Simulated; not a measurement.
# Ba3MgF8: the cell at several levels of theory, part 3 of 3

The system is Ba3MgF8 in the fluorite host structure, a generated structure that needn't be the ground state.

Plane waves. The steps go on from the part before.

## 4. Relaxing with PBEsol

The cell of step 2 is the starting point.

input.yaml

```yaml
crystal:
  lattice:
    - [4.0810718636, -5.9505179988, 0.0]
    - [4.0810718636, 5.9505179988, 0.0]
    - [0.0, 0.0, 4.4069551765]
  atoms:
    - { symbol: Ba, position: [0.0, 0.0, 0.0] }
    - { symbol: F, position: [0.3873962771, 0.6126037229, 0.5] }
    - { symbol: F, position: [0.1190806529, 0.8809193471, 0.5] }
    - { symbol: Ba, position: [0.5, 0.0, 0.5] }
    - { symbol: F, position: [0.8226894736, 0.5949897883, 0.0] }
    - { symbol: F, position: [0.5949897883, 0.8226894736, 0.0] }
    - { symbol: Ba, position: [0.0, 0.5, 0.5] }
    - { symbol: F, position: [0.4050102117, 0.1773105264, 0.0] }
    - { symbol: F, position: [0.1773105264, 0.4050102117, 0.0] }
    - { symbol: Mg, position: [0.5, 0.5, 0.0] }
    - { symbol: F, position: [0.8809193471, 0.1190806529, 0.5] }
    - { symbol: F, position: [0.6126037229, 0.3873962771, 0.5] }
kpoints:
  mp_grid: { grid: [4, 4, 6] }
hamiltonian:
  xc: pbesol
scf:
  occupations: { method: fermi_dirac, width: 0.02 }
relax:
  f_tol: 0.005
  cell: {}
```

Standard output:

```text
Engine: dft, x86_64-unknown-linux-gnu
Pseudopotentials: kind: paw
Pseudopotential: Ba, paw, valence charge 10, recommended cutoff 420 eV (normal), Ba.paw
Pseudopotential: F, paw, valence charge 7, recommended cutoff 420 eV (normal), F.paw
Pseudopotential: Mg, paw, valence charge 10, recommended cutoff 420 eV (normal), Mg.paw
Functional definition: PBEsol
  exchange = pbesol_x
  correlation = pbesol_c
Crystal: 12 atoms, lattice volume = 214.041 Å³
Basis set: ecut = 420 eV, 4161 PW (Γ), exchange–correlation on 100×100×60 points (8 copies of the dense FFT grid, shifted against one another)
Bands: 60, of which v1, the nominal top of the filled ones, is band 48 counted from 1 (47 counted from 0)
Symmetry: 8 space group operations
Space group: Cmmm (ITA 65), of the structure as read, at distance tolerance 6.0e-5 Å
k-points: 28 of 96
Non-local potential: Ba, projectors of the file, l = 0: 3, l = 1: 2, l = 2: 2, l = 3: 2
Non-local potential: F, projectors of the file, l = 0: 2, l = 1: 2, l = 2: 1
Non-local potential: Mg, projectors of the file, l = 0: 3, l = 1: 2, l = 2: 1
PAW form: soft (Blöchl's): semilocal exchange-correlation on the pseudo side does not see the compensation charge
PAW frozen core: Ba, regenerated for the run's functional, and the local potential with it (the file was generated under x = pbe(κ = 0.804, μ = 0.2195149727645171), c = pbe(β = 0.06672455060314922))
PAW frozen core: F, regenerated for the run's functional, and the local potential with it (the file was generated under x = pbe(κ = 0.804, μ = 0.2195149727645171), c = pbe(β = 0.06672455060314922))
PAW frozen core: Mg, regenerated for the run's functional, and the local potential with it (the file was generated under x = pbe(κ = 0.804, μ = 0.2195149727645171), c = pbe(β = 0.06672455060314922))
PAW one-centre angular grid: Ba, 194 points (default); XC on 64 Gauss nodes
PAW one-centre angular grid: F, 110 points (default); XC on 64 Gauss nodes
PAW one-centre angular grid: Mg, 110 points (default); XC on 64 Gauss nodes
Initial density: superposition of atomic densities (neutral atoms: chi_scale 0, normalization atom), corrected by the library's trained network
Initial wavefunctions: pseudopotential atomic-orbital guess
Functional: x = pbesol(κ = 0.804, μ = 0.12345679012345678), c = pbesol(β = 0.046)
SCF iter   1: F=—  HF=-25925.014571 eV  |F-HF|=—  |Δ(HF+E_count)|=         —  Δρ=1.24e-2  dr2=2.11e-1  ethr=1.77e-3  ⟨swp⟩=7.5  Hψ=7618  notcnv=0  defer=4
preconditioner: auto → Resta (q_TF=auto, 2.387 Å⁻¹)  ε∞=3.2  [insulator: Δε(μ)=4.872 eV  Ē_g=15.905 eV  σ=0.020 eV  W_gap=1.00  n_scr=56 (ndim 8)  ℏωp=23.8 eV  f_vac=0.124  D(μ)=0.00/eV (n_scr^D=0)  ε∞_Penn≈3.2]
SCF iter   2: F=—  HF=-25924.959005 eV  |F-HF|=—  |Δ(HF+E_count)|=   5.56e-2  Δρ=2.96e-3  dr2=7.51e-3  ethr=2.20e-4  ⟨swp⟩=2.8  Hψ=3337  notcnv=0  defer=140
SCF iter   3: F=—  HF=-25924.957721 eV  |F-HF|=—  |Δ(HF+E_count)|=   1.28e-3  Δρ=6.86e-4  dr2=6.72e-4  ethr=7.83e-6  ⟨swp⟩=2.0  Hψ=3076  notcnv=0  defer=140
SCF iter   4: F=—  HF=-25924.958482 eV  |F-HF|=—  |Δ(HF+E_count)|=   7.61e-4  Δρ=1.50e-4  dr2=2.18e-5  ethr=7.00e-7  ⟨swp⟩=2.0  Hψ=2730  notcnv=0  defer=140
SCF iter   5: F=—  HF=-25924.958372 eV  |F-HF|=—  |Δ(HF+E_count)|=   1.10e-4  Δρ=5.76e-5  dr2=4.52e-6  ethr=2.27e-8  ⟨swp⟩=2.0  Hψ=2891  notcnv=0  defer=140
SCF iter   6: F=—  HF=-25924.958376 eV  |F-HF|=—  |Δ(HF+E_count)|=   3.65e-6  Δρ=2.40e-5  dr2=8.16e-7  ethr=4.71e-9  ⟨swp⟩=2.0  Hψ=2686  notcnv=0  defer=140
SCF iter   7: F=-25924.958377 eV  HF=-25924.958377 eV  |F-HF|=1.79e-7  |Δ(HF+E_count)|=   8.14e-7  Δρ=5.18e-6  dr2=6.01e-8  ethr=1.04e-10  ⟨swp⟩=4.0  Hψ=7249  notcnv=0
SCF 1 converged in 7 iterations: F = -25924.958377 eV  dr2 = 6.01e-8
relax step   1: F+E_penalty+E_count = -25924.95837681 eV  Δ(F+E_penalty+E_count) = +0.000e0 eV  max|allowed force component| = 9.655e-2 eV/Å  Δτ_max = 0.0000 Å  P = -2.993 GPa  Ω = 214.041 Å³  (7 SCF iters, dr2 threshold 1.00e-7 eV, accepted)
Crystal: 12 atoms, lattice volume = 192.334 Å³
Basis set: ecut = 420 eV, 3757 PW (Γ), exchange–correlation on 100×100×60 points (8 copies of the dense FFT grid, shifted against one another)
Initial density: handed on by an earlier stage of this run
Initial wavefunctions: those handed on with the density
iter 1 solved again at ethr=2.93e-4 eV; its pass at ethr=3.10e-3 eV (dr2=2.81e-1 eV) is discarded
SCF iter   1: F=—  HF=-25924.923682 eV  |F-HF|=—  |Δ(HF+E_count)|=         —  Δρ=1.14e-2  dr2=2.87e-1  ethr=2.93e-4  ⟨swp⟩=3.0  Hψ=7629  notcnv=0
preconditioner: auto → Resta (q_TF=auto, 2.430 Å⁻¹)  ε∞=3.3  [insulator: Δε(μ)=5.227 eV  Ē_g=16.458 eV  σ=0.020 eV  W_gap=1.00  n_scr=44 (ndim 8)  ℏωp=25.1 eV  f_vac=0.088  D(μ)=0.00/eV (n_scr^D=0)  ε∞_Penn≈3.3]
SCF iter   2: F=—  HF=-25924.850546 eV  |F-HF|=—  |Δ(HF+E_count)|=   7.31e-2  Δρ=6.12e-3  dr2=6.40e-2  ethr=2.93e-4  ⟨swp⟩=3.4  Hψ=2954  notcnv=0
SCF iter   3: F=—  HF=-25924.835725 eV  |F-HF|=—  |Δ(HF+E_count)|=   1.48e-2  Δρ=2.32e-3  dr2=1.86e-2  ethr=6.67e-5  ⟨swp⟩=3.1  Hψ=3410  notcnv=0  defer=168
SCF iter   4: F=—  HF=-25924.833465 eV  |F-HF|=—  |Δ(HF+E_count)|=   2.26e-3  Δρ=6.49e-4  dr2=9.19e-4  ethr=1.94e-5  ⟨swp⟩=3.0  Hψ=2799  notcnv=0  defer=168
SCF iter   5: F=—  HF=-25924.833979 eV  |F-HF|=—  |Δ(HF+E_count)|=   5.14e-4  Δρ=2.14e-4  dr2=8.41e-5  ethr=9.57e-7  ⟨swp⟩=2.1  Hψ=2847  notcnv=0  defer=168
SCF iter   6: F=—  HF=-25924.834075 eV  |F-HF|=—  |Δ(HF+E_count)|=   9.58e-5  Δρ=1.90e-4  dr2=4.29e-5  ethr=8.76e-8  ⟨swp⟩=2.0  Hψ=2872  notcnv=0  defer=168
SCF iter   7: F=—  HF=-25924.834087 eV  |F-HF|=—  |Δ(HF+E_count)|=   1.13e-5  Δρ=3.37e-5  dr2=1.64e-6  ethr=4.46e-8  ⟨swp⟩=2.0  Hψ=2660  notcnv=0  defer=168
SCF iter   8: F=-25924.834092 eV  HF=-25924.834091 eV  |F-HF|=3.13e-7  |Δ(HF+E_count)|=   4.55e-6  Δρ=1.11e-5  dr2=2.12e-7  ethr=1.25e-9  ⟨swp⟩=5.3  Hψ=5948  notcnv=0
SCF 2 converged in 8 iterations: F = -25924.834092 eV  dr2 = 2.12e-7
relax step   2: F+E_penalty+E_count = -25924.83409152 eV  Δ(F+E_penalty+E_count) = +1.243e-1 eV  max|allowed force component| = 7.128e-1 eV/Å  Δτ_max = 0.0721 Å  P = +5.539 GPa  Ω = 192.334 Å³  energy of the carried Pulay correction = +6.855e-2 eV  (8 SCF iters, dr2 threshold 1.20e-6 eV, rejected (line search))
Crystal: 12 atoms, lattice volume = 205.446 Å³
Basis set: ecut = 420 eV, 4001 PW (Γ), exchange–correlation on 100×100×60 points (8 copies of the dense FFT grid, shifted against one another)
iter 1 solved again at ethr=1.32e-4 eV; its pass at ethr=3.10e-3 eV (dr2=1.27e-1 eV) is discarded
SCF iter   1: F=—  HF=-25925.119366 eV  |F-HF|=—  |Δ(HF+E_count)|=         —  Δρ=8.10e-3  dr2=1.30e-1  ethr=1.32e-4  ⟨swp⟩=3.2  Hψ=7633  notcnv=0
preconditioner: auto → Resta (q_TF=auto, 2.403 Å⁻¹)  ε∞=3.2  [insulator: Δε(μ)=5.524 eV  Ē_g=16.353 eV  σ=0.020 eV  W_gap=1.00  n_scr=56 (ndim 8)  ℏωp=24.3 eV  f_vac=0.123  D(μ)=0.00/eV (n_scr^D=0)  ε∞_Penn≈3.2]
SCF iter   2: F=—  HF=-25925.085533 eV  |F-HF|=—  |Δ(HF+E_count)|=   3.38e-2  Δρ=4.50e-3  dr2=3.34e-2  ethr=1.32e-4  ⟨swp⟩=3.2  Hψ=2933  notcnv=0
SCF iter   3: F=—  HF=-25925.077609 eV  |F-HF|=—  |Δ(HF+E_count)|=   7.92e-3  Δρ=1.79e-3  dr2=8.78e-3  ethr=3.47e-5  ⟨swp⟩=3.2  Hψ=3550  notcnv=0  defer=112
SCF iter   4: F=—  HF=-25925.076756 eV  |F-HF|=—  |Δ(HF+E_count)|=   8.53e-4  Δρ=5.16e-4  dr2=6.01e-4  ethr=9.14e-6  ⟨swp⟩=3.1  Hψ=2711  notcnv=0  defer=112
SCF iter   5: F=—  HF=-25925.077092 eV  |F-HF|=—  |Δ(HF+E_count)|=   3.36e-4  Δρ=1.53e-4  dr2=4.48e-5  ethr=6.26e-7  ⟨swp⟩=2.0  Hψ=2927  notcnv=0  defer=112
SCF iter   6: F=—  HF=-25925.076964 eV  |F-HF|=—  |Δ(HF+E_count)|=   1.28e-4  Δρ=1.63e-4  dr2=3.33e-5  ethr=4.67e-8  ⟨swp⟩=2.0  Hψ=2820  notcnv=0  defer=112
SCF iter   7: F=—  HF=-25925.076967 eV  |F-HF|=—  |Δ(HF+E_count)|=   3.01e-6  Δρ=2.02e-5  dr2=7.34e-7  ethr=3.47e-8  ⟨swp⟩=2.0  Hψ=2548  notcnv=0  defer=112
SCF iter   8: F=—  HF=-25925.077103 eV  |F-HF|=—  |Δ(HF+E_count)|=   1.36e-4  Δρ=5.82e-6  dr2=6.94e-8  ethr=7.64e-10  ⟨swp⟩=2.0  Hψ=2938  notcnv=0  defer=112
SCF iter   9: F=—  HF=-25925.077103 eV  |F-HF|=—  |Δ(HF+E_count)|=   1.83e-7  Δρ=5.59e-6  dr2=3.89e-8  ethr=7.23e-11  ⟨swp⟩=2.0  Hψ=2835  notcnv=0  defer=112
SCF iter  10: F=—  HF=-25925.077103 eV  |F-HF|=—  |Δ(HF+E_count)|=   3.18e-9  Δρ=1.17e-6  dr2=2.16e-9  ethr=4.05e-11  ⟨swp⟩=2.0  Hψ=2529  notcnv=0  defer=112
SCF iter  11: F=-25925.077103 eV  HF=-25925.077103 eV  |F-HF|=1.75e-10  |Δ(HF+E_count)|=   1.75e-9  Δρ=2.35e-7  dr2=1.03e-10  ethr=1.00e-12  ⟨swp⟩=4.2  Hψ=7397  notcnv=0
SCF 3 converged in 11 iterations: F = -25925.077103 eV  dr2 = 1.03e-10
relax step   3: F+E_penalty+E_count = -25925.07710333 eV  Δ(F+E_penalty+E_count) = -1.187e-1 eV  max|allowed force component| = 2.091e-2 eV/Å  Δτ_max = 0.0124 Å  P = -0.365 GPa  Ω = 205.446 Å³  energy of the carried Pulay correction = +2.629e-2 eV  (11 SCF iters, accepted)
[... 10 lines left out ...]
relax step   4: F+E_penalty+E_count = -25925.08259795 eV  Δ(F+E_penalty+E_count) = -5.495e-3 eV  max|allowed force component| = 1.067e-2 eV/Å  Δτ_max = 0.0037 Å  P = +0.044 GPa  Ω = 204.199 Å³  energy of the carried Pulay correction = +3.020e-2 eV  (5 SCF iters, dr2 threshold 5.65e-7 eV, accepted)
[... 9 lines left out ...]
relax step   5: F+E_penalty+E_count = -25925.08254444 eV  Δ(F+E_penalty+E_count) = +5.351e-5 eV  max|allowed force component| = 3.446e-3 eV/Å  Δτ_max = 0.0009 Å  P = +0.020 GPa  Ω = 204.242 Å³  energy of the carried Pulay correction = +3.006e-2 eV  (5 SCF iters, dr2 threshold 3.68e-8 eV, accepted)
[... 10 lines left out ...]
relax step   6: F+E_penalty+E_count = -25925.08251099 eV  Δ(F+E_penalty+E_count) = +3.346e-5 eV  max|allowed force component| = 4.291e-4 eV/Å  Δτ_max = 0.0009 Å  P = +0.001 GPa  Ω = 204.265 Å³  energy of the carried Pulay correction = +2.999e-2 eV  (5 SCF iters, dr2 threshold 6.44e-9 eV, accepted)
[... 11 lines left out ...]
relax step   7: F+E_penalty+E_count = -25925.06057379 eV  Δ(F+E_penalty+E_count) = +2.194e-2 eV  max|allowed force component| = 4.149e-4 eV/Å  Δτ_max = 0.0000 Å  P = -0.241 GPa  Ω = 204.265 Å³  stress off target by 2.68e-1 GPa  SCF on the basis re-selected at this cell (its energy is not comparable with the rows above)  (6 SCF iters)
[... 11 lines left out ...]
relax step   8: F+E_penalty+E_count = -25925.06338420 eV  Δ(F+E_penalty+E_count) = -2.810e-3 eV  max|allowed force component| = 4.660e-4 eV/Å  Δτ_max = 0.0023 Å  P = -0.005 GPa  Ω = 203.548 Å³  energy of the carried Pulay correction = +2.234e-3 eV  (5 SCF iters, dr2 threshold 1.80e-7 eV, accepted)
iter 1 solved again at ethr=1.01e-7 eV; its pass at ethr=3.10e-3 eV (dr2=9.72e-5 eV) is discarded
SCF iter   1: F=—  HF=-25925.060921 eV  |F-HF|=—  |Δ(HF+E_count)|=         —  Δρ=3.61e-5  dr2=4.64e-7  ethr=1.01e-7  ⟨swp⟩=3.4  Hψ=14645  notcnv=0
preconditioner: auto → Resta (q_TF=auto, 2.407 Å⁻¹)  ε∞=3.3  [insulator: Δε(μ)=5.234 eV  Ē_g=16.274 eV  σ=0.020 eV  W_gap=1.00  n_scr=56 (ndim 8)  ℏωp=24.4 eV  f_vac=0.112  D(μ)=0.00/eV (n_scr^D=0)  ε∞_Penn≈3.3]
SCF iter   2: F=—  HF=-25925.061249 eV  |F-HF|=—  |Δ(HF+E_count)|=   3.28e-4  Δρ=1.56e-5  dr2=1.63e-7  ethr=4.83e-10  ⟨swp⟩=3.1  Hψ=3625  notcnv=0
SCF iter   3: F=—  HF=-25925.061249 eV  |F-HF|=—  |Δ(HF+E_count)|=   1.08e-7  Δρ=7.60e-6  dr2=2.86e-8  ethr=1.69e-10  ⟨swp⟩=2.0  Hψ=2779  notcnv=0
SCF iter   4: F=—  HF=-25925.061249 eV  |F-HF|=—  |Δ(HF+E_count)|=   6.26e-8  Δρ=9.56e-7  dr2=2.35e-9  ethr=2.98e-11  ⟨swp⟩=2.0  Hψ=2735  notcnv=0
SCF iter   5: F=—  HF=-25925.061249 eV  |F-HF|=—  |Δ(HF+E_count)|=   7.27e-9  Δρ=7.16e-7  dr2=9.51e-10  ethr=2.45e-12  ⟨swp⟩=2.0  Hψ=2884  notcnv=0
SCF iter   6: F=—  HF=-25925.061249 eV  |F-HF|=—  |Δ(HF+E_count)|=   1.96e-9  Δρ=4.74e-7  dr2=2.73e-10  ethr=1.00e-12  ⟨swp⟩=2.0  Hψ=2790  notcnv=0
SCF iter   7: F=-25925.061249 eV  HF=-25925.061249 eV  |F-HF|=0.00e0  |Δ(HF+E_count)|=  1.46e-10  Δρ=8.24e-8  dr2=5.63e-12  ethr=1.00e-12  ⟨swp⟩=5.9  Hψ=6452  notcnv=0
SCF 9 converged in 7 iterations: F = -25925.061249 eV  dr2 = 5.63e-12
relax step   9: F+E_penalty+E_count = -25925.06124911 eV  Δ(F+E_penalty+E_count) = +2.135e-3 eV  max|allowed force component| = 5.196e-4 eV/Å  Δτ_max = 0.0000 Å  P = -0.018 GPa  Ω = 203.548 Å³  stress off target by 2.38e-2 GPa  SCF on the basis re-selected at this cell (its energy is not comparable with the rows above)  (7 SCF iters)
basis re-selected at this cell: Δ(F+E_penalty+E_count) = +2.135e-3 eV, ΔP = -0.013 GPa vs the last step (what re-selecting the basis moved, of the pressure what is left beyond the Pulay correction that the steps carried, after the strain that the cell walked since its last selection, with what the two solves' SCF thresholds leave and, on support functions, any second-order correction that the steps lacked; it is no measure of the basis error at this ecutwfc). This SCF's stress stands 2.38e-2 GPa from its target on what of the cell is left free (relax.cell.stress_tol is 5.00e-2 GPa) and its largest allowed force component is 5.20e-4 eV/Å (relax.f_tol is 5.00e-3 eV/Å): within both
SCF converged after 7 iterations
Free energy (F): -25925.061249 eV
Harris-Foulkes:  -25925.061249 eV  (|F-HF|=0.00e0)
Internal energy: -25925.061249 eV  (E = F + TS)
E sigma→0 (E₀):  -25925.061249 eV
Fermi energy:    7.006705 eV
--- Per-component energies (eV) ---
  E_band       = -673.428996
  E_kinetic    = 2240.678396
  E_local      = -7443.036857  (includes V_loc(G=0)·N_el)
  E_nonlocal   = 860.658266
  E_hartree    = 2799.263521
  E_xc         = -1165.491980
  E_vxc        = -1264.481237  (∫ρ·V_xc dr)
  E_paw        = -17252.420438  (= ΣΔE_a)
  E_vpaw       = -665.790683  (= ΣTr[D̂ρ^β])
  E_aug_tail   = 0.016229  (compensation charges beyond the density's cutoff)
  E_ewald      = -5965.581090
  E_core_change = 0.852703  (= ΣΔE_core)
  E_smearing   = -0.000000  (= −TS)
  E_closure    = -0.000000  (closes the sum)
  Σ components = -25925.061249   (vs F -25925.061249, Δ=0.00e0)
--- Forces (eV/Å), atoms counted from 1 ---
  atom   1  Ba     0.00000000     0.00000000     0.00000000
  atom   2  F      0.00000000     0.00051959     0.00000000
  atom   3  F      0.00000000     0.00023398     0.00000000
  atom   4  Ba     0.00000000     0.00000000     0.00000000
  atom   5  F      0.00036473    -0.00030887     0.00000000
  atom   6  F      0.00036473     0.00030887     0.00000000
  atom   7  Ba     0.00000000     0.00000000     0.00000000
  atom   8  F     -0.00036473    -0.00030887     0.00000000
  atom   9  F     -0.00036473     0.00030887     0.00000000
  atom  10  Mg     0.00000000     0.00000000     0.00000000
  atom  11  F      0.00000000    -0.00023398     0.00000000
  atom  12  F      0.00000000    -0.00051959     0.00000000
  max |Σ_I F_I| component: 3.25e-19 eV/Å
--- Stress (GPa, compression-positive) ---
       -0.014388       0.000000       0.000000
        0.000000      -0.016306       0.000000
        0.000000       0.000000      -0.023796
  P = ⅓ Tr σ = -0.0182 GPa (-0.182 kbar)
--- Band table (eV; the first three rows and the last of 28) ---
  k-point 0: bands = ["-68.0939", "-35.0536", "-35.0310", "-35.0144", "-19.8334", "-19.2944", "-19.1974", "-16.7366", "-16.4328", "-15.8950", "-15.7644", "-15.7476", "-15.6088", "-14.8887", "-14.7875", "-5.1557", "-5.0571", "-4.7950", "-4.6520", "-4.5196", "-4.4374", "-4.4314", "-4.2630", "-4.0682", "0.9029", "1.0878", "1.2554", "1.3315", "1.9361", "2.0180", "2.1047", "2.2088", "2.2313", "2.3551", "2.4039", "2.4966", "2.5225", "2.5886", "2.6506", "2.8203", "2.9872", "3.1593", "3.2687", "3.4684", "3.7979", "3.9193", "3.9906", "4.3358", "9.6126", "10.9377", "12.1907", "12.3756", "12.4155", "12.4204", "12.6157", "12.8413", "13.1961", "13.3657", "13.5240", "14.2522"]
  k-point 1: bands = ["-68.0939", "-35.0537", "-35.0309", "-35.0144", "-19.7819", "-19.2922", "-19.1766", "-16.7275", "-16.4901", "-15.8894", "-15.7877", "-15.7493", "-15.6443", "-14.8925", "-14.8026", "-5.0882", "-5.0195", "-4.9087", "-4.6388", "-4.5718", "-4.4771", "-4.4500", "-4.2944", "-4.1240", "1.0134", "1.2833", "1.3262", "1.3676", "1.8772", "1.9211", "2.1154", "2.3091", "2.3430", "2.4160", "2.4302", "2.4492", "2.4624", "2.5882", "2.6711", "2.7333", "2.9712", "3.0499", "3.2597", "3.6562", "3.7039", "3.9522", "3.9646", "4.3459", "9.9992", "11.1188", "11.4844", "11.9393", "12.3867", "12.6817", "12.8283", "13.1865", "13.2887", "13.4694", "13.6635", "14.0970"]
  k-point 2: bands = ["-68.0939", "-35.0539", "-35.0309", "-35.0144", "-19.6600", "-19.3034", "-19.1338", "-16.7091", "-16.6063", "-15.8783", "-15.8698", "-15.7175", "-15.7164", "-14.8987", "-14.8348", "-5.1202", "-4.9348", "-4.9314", "-4.6873", "-4.6111", "-4.5732", "-4.4846", "-4.3539", "-4.2304", "1.2509", "1.3166", "1.4419", "1.8283", "1.8925", "1.9481", "1.9619", "2.0512", "2.3562", "2.3563", "2.3740", "2.4384", "2.5181", "2.6860", "2.7738", "2.8101", "2.9354", "3.1254", "3.2230", "3.6459", "3.7727", "3.9451", "3.9496", "4.3688", "10.7541", "10.7582", "11.6210", "11.6445", "12.3725", "12.6333", "13.1057", "13.1814", "13.5096", "13.6366", "13.7124", "13.7416"]
  k-point 27: bands = ["-68.0939", "-35.0541", "-35.0309", "-35.0144", "-19.5792", "-19.3180", "-19.1122", "-16.8902", "-16.4751", "-15.9446", "-15.8399", "-15.7791", "-15.6764", "-15.0436", "-14.7062", "-5.2643", "-5.1181", "-4.8370", "-4.7826", "-4.5315", "-4.5074", "-4.3758", "-4.3304", "-4.2828", "0.9816", "1.1791", "1.6113", "1.7543", "1.9052", "1.9484", "1.9514", "2.1355", "2.2677", "2.3055", "2.3319", "2.5603", "2.6263", "2.6434", "3.0158", "3.1018", "3.1075", "3.2599", "3.4333", "3.5713", "3.6176", "3.7699", "3.9571", "4.1678", "9.9173", "11.2726", "11.9449", "12.4180", "12.4645", "12.4826", "12.7484", "13.3982", "13.5879", "13.6178", "14.4108", "14.4450"]
--- Relaxed structure (7 steps of the walk, 6 accepted, 2 SCFs on fresh bases) ---
  F+E_penalty+E_count = -25925.06124911 eV   max|allowed force component| = 5.196e-4 eV/Å   (the final SCF, on the basis selected at the relaxed cell)
  cell:  # Å, volume = 203.5483 Å³
    - [4.030177245914193, -5.864978685018864, 0.0]
    - [4.030177245914193, 5.864978685018864, 0.0]
    - [0.0, 0.0, 4.305731481558858]
  atoms:
    - { symbol: Ba, position: [-1.76474150995285e-20, -2.2202489853962266e-20, 0.0] }
    - { symbol: F, position: [0.3887383120956842, 0.6112616879043158, 0.5] }
    - { symbol: F, position: [0.11951967635464694, 0.8804803236453531, 0.5] }
    - { symbol: Ba, position: [0.5, 0.0, 0.5] }
    - { symbol: F, position: [0.8246755067475227, 0.5964093273672597, 0.0] }
    - { symbol: F, position: [0.5964093273672597, 0.8246755067475227, 0.0] }
    - { symbol: Ba, position: [0.0, 0.5, 0.5] }
    - { symbol: F, position: [0.4035906726327404, 0.17532449325247748, 0.0] }
    - { symbol: F, position: [0.17532449325247748, 0.4035906726327404, 0.0] }
    - { symbol: Mg, position: [0.5, 0.5, 0.0] }
    - { symbol: F, position: [0.8804803236453531, 0.11951967635464694, 0.5] }
    - { symbol: F, position: [0.6112616879043158, 0.3887383120956842, 0.5] }
```

Run time: 6.6 s. Hardware: 1 × NVIDIA H100 80GB HBM3 with 2 threads of AMD EPYC 7R13 (Zen 3), shared host; peak host memory 1.3 GiB.

The path of the relaxation:

```
step  energy change (meV/atom)  largest force (eV/Å)  pressure (GPa)  volume (Å³/atom)
   1                       0.0                0.0966           -2.99            17.837
  2*                      10.4                0.7128            5.54            16.028
   3                      -9.9                0.0209           -0.36            17.121
   4                     -10.4                0.0107            0.04            17.017
   5                     -10.3                0.0034            0.02            17.020
   6                     -10.3                0.0004            0.00            17.022
   7                      -8.5                0.0004           -0.24            17.022
   8                      -8.8                0.0005            0.00            16.962
   9                      -8.6                0.0005           -0.02            16.962
```

A star marks a trial step that the optimiser took back.

Steps 7, 9 solve the same cell on a plane-wave basis chosen anew, so the energy can jump there without a move.

The table lists every geometry solved, with passes on a fresh basis, whose energies don't compare exactly with the rows above.

```
                       before   after   change
                a (Å)   8.162   8.060  -1.25 %
                b (Å)  11.901  11.730  -1.44 %
                c (Å)   4.407   4.306  -2.30 %
     volume (Å³/atom)  17.837  16.962  -4.90 %
shortest distance (Å)   2.177   2.162  -0.73 %
          space group    Cmmm    Cmmm     same
```

## 5. All levels compared

What follows sums up all 3 parts.

```
 level  a (Å)   b (Å)  c (Å)  volume (Å³/atom)  space group  SCF geometries
   PBE  8.162  11.901  4.407            17.837         Cmmm              14
r2SCAN  8.090  11.793  4.352            17.300         Cmmm               6
PBEsol  8.060  11.730  4.306            16.962         Cmmm               9
```

What this shows: The first relaxation changed the volume by +8.3 % from the start. The volume runs from PBEsol (least) to PBE (most), a spread of 5.2 %, or 1.7 % in length if all axes shared it alike.
